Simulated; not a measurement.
# Hf5Sn3: the cost of one run

All numbers below are computed with an electronic-structure code (DFT PBE, scalar-relativistic, plane waves, PAW).

**1. The system as given**

The cell holds 16 atoms (Hf10Sn6): a = 7.325 Å, b = 7.325 Å, c = 7.325 Å, α = 90.00°, β = 90.00°, γ = 90.00°.

The sites of an ideal bcc lattice, at a guessed lattice constant, take 6 Sn, 10 Hf (sublattices apart by semicolons), with a shake of 0.02 Å. Warren-Cowley parameters of the first shell (negative: unlike neighbours preferred): Hf-Sn +0.00. In a cell this small the draw can fall short of the order aimed at.

As a file:

```xyz
16
Lattice="7.3248 0.0000 0.0000 0.0000 7.3248 0.0000 0.0000 0.0000 7.3248" Properties=species:S:1:pos:R:3 pbc="T T T"
Sn    3.6700    0.0359    0.0104
Sn    7.2972    3.6584    7.2915
Sn    1.8378    1.8061    1.8254
Sn    3.6771    3.6706    0.0267
Sn    1.8313    5.4993    1.8457
Sn    5.5166    5.4678    1.8290
Hf    7.3139    7.2869    7.3007
Hf    0.0154    0.0012    3.6519
Hf    3.6396    7.2800    3.6646
Hf    5.5219    1.8506    1.8293
Hf    7.3158    3.6613    3.6682
Hf    1.8287    1.8477    5.5205
Hf    3.6780    3.6905    3.6362
Hf    5.4781    1.8294    5.4827
Hf    1.8110    5.4990    5.5140
Hf    5.4775    5.5201    5.5077
```

**2. Relaxation without symmetry, coarse mesh**

Cell and atoms move without symmetry, on a coarse mesh with loose thresholds.

Input file input.yaml:

```yaml
crystal:
  lattice:
    - [7.32482944, 0.0, 0.0]
    - [0.0, 7.32482944, 0.0]
    - [0.0, 0.0, 7.32482944]
  atoms:
    - { symbol: Sn, position: [0.5010419932, 0.0048995971, 0.0014242622] }
    - { symbol: Sn, position: [0.9962258074, 0.499449551, 0.9954434006] }
    - { symbol: Sn, position: [0.2509050066, 0.2465692, 0.2492057885] }
    - { symbol: Sn, position: [0.502007067, 0.501118085, 0.0036417508] }
    - { symbol: Sn, position: [0.2500168783, 0.750770988, 0.2519806943] }
    - { symbol: Sn, position: [0.7531422596, 0.7464743834, 0.2496997131] }
    - { symbol: Hf, position: [0.9985033377, 0.9948231307, 0.996706584] }
    - { symbol: Hf, position: [0.0020997543, 0.0001661441, 0.498564088] }
    - { symbol: Hf, position: [0.496882755, 0.9938738477, 0.5002986166] }
    - { symbol: Hf, position: [0.7538643388, 0.2526523074, 0.249738571] }
    - { symbol: Hf, position: [0.9987707719, 0.4998437764, 0.5007853586] }
    - { symbol: Hf, position: [0.2496570559, 0.2522447921, 0.7536645432] }
    - { symbol: Hf, position: [0.5021323558, 0.503835967, 0.4964198979] }
    - { symbol: Hf, position: [0.7478754587, 0.2497502347, 0.7485103575] }
    - { symbol: Hf, position: [0.2472480623, 0.7507366823, 0.7527785642] }
    - { symbol: Hf, position: [0.7477973611, 0.7536168037, 0.751926011] }
  symmetry: { detect: false }
basis:
  ecutwfc: 420
kpoints:
  mp_grid: { grid: [2, 2, 2], shift: [0.5, 0.5, 0.5] }
hamiltonian:
  xc: pbe
scf:
  occupations: { method: gaussian, width: 0.1 }
  lower_state_search: "off"
output:
  forces: true
  stress: true
  eigenvalues: true
relax:
  adjacent_minimum: "off"
  f_tol: 0.04
  max_steps: 50
  cell: { stress_tol: 0.3 }
```

On the command line:

```sh
$ dft run input.yaml --threads 4 --pin off --max-ram 9216MiB --backend cpu --events-out ev --progress --plain --runs-dir out
```

What time and memory should one allow on 4 threads of Arm Neoverse V1, shared host?

About 4.5 min, with a peak of 1.7 GiB.
